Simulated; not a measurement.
Run this with the Python package of the program (0.2.0) and show what comes out.

Input file `alh4nsesi.xyz`:
```text
8

Se   -2.12350    0.37130    0.96040
Si   -0.10400    0.64670    0.02440
N     1.05430   -0.37830    0.89380
Al    0.92620   -1.30680   -0.75030
H    -2.79680    1.15610   -0.25600
H     0.43600    2.01490   -0.20860
H     2.04390    0.09320    0.84770
H     0.65600   -2.65420   -1.56720
```

Script `alh4nsesi_md.py`:
```python
'''Molecular dynamics of one AlH4NSeSi molecule.'''

import dft as az
import numpy as np

params = {
    'basis': 'def2-SVP',
    'xc': 'b3lyp',
    'n_steps': 40,
    'temperature_k': 800,
}

geometry = az.Crystal.molecule_from_extxyz('alh4nsesi.xyz')

base = (
    geometry.calculation()
    .basis(gaussian=params['basis'])  # atom-centred Gaussian functions
    .functional(params['xc'])
    .md('nvt_nose_hoover', timestep=0.25, steps=params['n_steps'], temperature=params['temperature_k'], initial_velocities='maxwell_boltzmann', seed=32, thermostat_time=50)
)
frames = []
base.session().plan().execute(on_event=lambda e: frames.append(e['data']) if e['event'] == 'md_step' else None)
print('t (fs)   E_pot (eV)      E_kin (eV)   T (K)   d(0-1) (A)')
for f in frames[::2]:
    xyz = np.array(f['positions_ang'])
    print(f'{f["time_fs"]:6.2f} {f["lagrangian_ev"]:14.5f} {f["e_kin_ev"]:10.5f} {f["temperature_k"]:8.1f} {np.linalg.norm(xyz[0] - xyz[1]):9.4f}')
kept = np.array([f['conserved_ev'] for f in frames])
print(f'conserved energy moves by at most {1000 * np.ptp(kept):.3f} meV')
```

```console
$ python alh4nsesi_md.py
t (fs)   E_pot (eV)      E_kin (eV)   T (K)   d(0-1) (A)
  0.00   -81366.73187    0.62045    800.0    2.2428
  0.50   -81366.75994    0.64844    836.1    2.2440
  1.00   -81366.79561    0.68397    881.9    2.2454
  1.50   -81366.83109    0.71926    927.4    2.2468
  2.00   -81366.85646    0.74440    959.8    2.2484
  2.50   -81366.86147    0.74920    966.0    2.2500
  3.00   -81366.83873    0.72632    936.5    2.2518
  3.50   -81366.78803    0.67564    871.2    2.2535
  4.00   -81366.72039    0.60822    784.2    2.2554
  4.50   -81366.65821    0.54636    704.5    2.2572
  5.00   -81366.62818    0.51652    666.0    2.2592
  5.50   -81366.64796    0.53620    691.4    2.2611
  6.00   -81366.71522    0.60304    777.6    2.2631
  6.50   -81366.80776    0.69502    896.2    2.2650
  7.00   -81366.89516    0.78194   1008.2    2.2670
  7.50   -81366.95277    0.83925   1082.1    2.2690
  8.00   -81366.96945    0.85578   1103.4    2.2710
  8.50   -81366.94750    0.83376   1075.0    2.2731
  9.00   -81366.89814    0.78434   1011.3    2.2751
  9.50   -81366.83619    0.72228    931.3    2.2771
 10.00   -81366.77598    0.66192    853.5    2.2790
conserved energy moves by at most 1.451 meV
```

What to keep in mind:
- Total energies depend on the basis set; only differences at equal settings carry meaning.
- The trajectory is only some femtoseconds long, so its temperature is not equilibrated; where the script doesn't relax first, it starts from a rough generated geometry.
- b3lyp holds the VWN-RPA fit, as in Gaussian; the form of ORCA and Turbomole is b3lyp5.
- The temperature counts the internal degrees of freedom alone.
- Finished in 3.4 min on 1 thread of Arm Neoverse V1 (shared host), peak memory 0.3 GiB.

(Lines on the test bed's own set-up are left out of the output.)
